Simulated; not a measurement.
# CH7ClGeSi, SMILES ClC[SiH2][GeH3]: a single point from an input written key by key

Computed with the DFT code, driven from Python.

`input.yaml`
```yaml
crystal:
  periodic: [false, false, false]
  atoms:
    - { symbol: Cl, position_ang: [-1.7669, 1.7989, 0.3148] }
    - { symbol: C, position_ang: [-1.5405, 0.0804, 0.7128] }
    - { symbol: Si, position_ang: [-0.3349, -0.6897, -0.4874] }
    - { symbol: Ge, position_ang: [1.7401, 0.3073, -0.2558] }
    - { symbol: H, position_ang: [-1.1443, -0.0123, 1.7448] }
    - { symbol: H, position_ang: [-2.5151, -0.4447, 0.6426] }
    - { symbol: H, position_ang: [-0.2157, -2.1267, -0.2008] }
    - { symbol: H, position_ang: [-0.8214, -0.5033, -1.8624] }
    - { symbol: H, position_ang: [1.6162, 1.8225, -0.5581] }
    - { symbol: H, position_ang: [2.2437, 0.1095, 1.1967] }
    - { symbol: H, position_ang: [2.7389, -0.342, -1.2473] }
basis:
  gaussian: { orbitals: def2-SVP }
hamiltonian:
  xc: r2scan
output:
  forces: true
```

The cells in order, each with its output:

**Cell 1**
```python
import dft as az
import numpy as np
```

**Cell 2**
```python
session = az.Session.from_deck('input.yaml')
rep = session.plan(threads=1).execute().report

print('reference energy %16.6f eV' % rep['reference_energy_ev'])
print('total energy     %16.6f eV' % rep['free_energy_ev'])
print('occupied orbitals outside the frozen core (up, down):', rep['n_occupied'], ' frozen:', rep['n_frozen'], ' virtual:', rep['n_virtual'])
symbols = ['Cl', 'C', 'Si', 'Ge', 'H', 'H', 'H', 'H', 'H', 'H', 'H']
state = rep['mean_field']['state']
print(f'mean field: {state["energy"]["hartree"]:.7f} Ha, <S^2> = {abs(state["spin_squared"]):.4f}, stability: {state.get("stability", {}).get("kind")}')
```
Output:
```text
reference energy    -78052.792027 eV
total energy        -78052.792027 eV
occupied orbitals outside the frozen core (up, down): [38, 38]  frozen: 0  virtual: [79, 79]
mean field: -2868.3872009 Ha, <S^2> = 0.0000, stability: minimum
```

**Cell 3**
```python
print('forces (eV/A)')
for symbol, f in zip(symbols, rep['forces_ev_ang']):
    print(f'  {symbol:2s} {f[0]:9.4f} {f[1]:9.4f} {f[2]:9.4f}')
charges = rep['charge_distribution']
dipole = np.array(charges['dipole_moment_e_ang']) * 4.803205
print('dipole (D): {:.3f} {:.3f} {:.3f}, length {:.3f}'.format(*dipole, np.linalg.norm(dipole)))
print('atom  Mulliken   Lowdin')
for symbol, m, l in zip(symbols, charges['mulliken_charges_e'], charges['lowdin_charges_e']):
    print(f'{symbol:4s} {m:9.3f} {l:8.3f}')
```
Output:
```text
forces (eV/A)
  Cl   -0.0967    0.4308    0.0124
  C    -0.2939   -0.5781    0.4283
  Si    0.0564   -0.0555   -0.2351
  Ge    0.6196    0.4151    0.0004
  H    -0.2901    0.0958   -0.1664
  H     0.1413    0.2565    0.1969
  H    -0.0342   -0.5299    0.1164
  H    -0.2065    0.0037   -0.4000
  H     0.1505   -0.2474    0.0625
  H     0.0141    0.0649   -0.2094
  H    -0.0605    0.1442    0.1938
dipole (D): -0.244 -1.394 0.574, length 1.527
atom  Mulliken   Lowdin
Cl      -0.161    0.173
C       -0.253   -0.222
Si       0.308    0.214
Ge       0.122    0.058
H        0.114    0.008
H        0.116    0.005
H       -0.066   -0.065
H       -0.048   -0.060
H       -0.034   -0.034
H       -0.052   -0.039
H       -0.046   -0.038
```

What to keep in mind:
- Total energies depend on the basis set; only differences at equal settings carry meaning.
- The geometry is a force-field or estimated start, not a minimum of this method, and the basis set is short of its limit.
- The Löwdin charges here are taken after orthogonalising the functions within each atom; they differ from plain Löwdin charges, and their signs can be unphysical.
- The whole script took 7.7 s on 1 thread of Arm Neoverse V2 (shared host), peak memory 0.24 GiB.
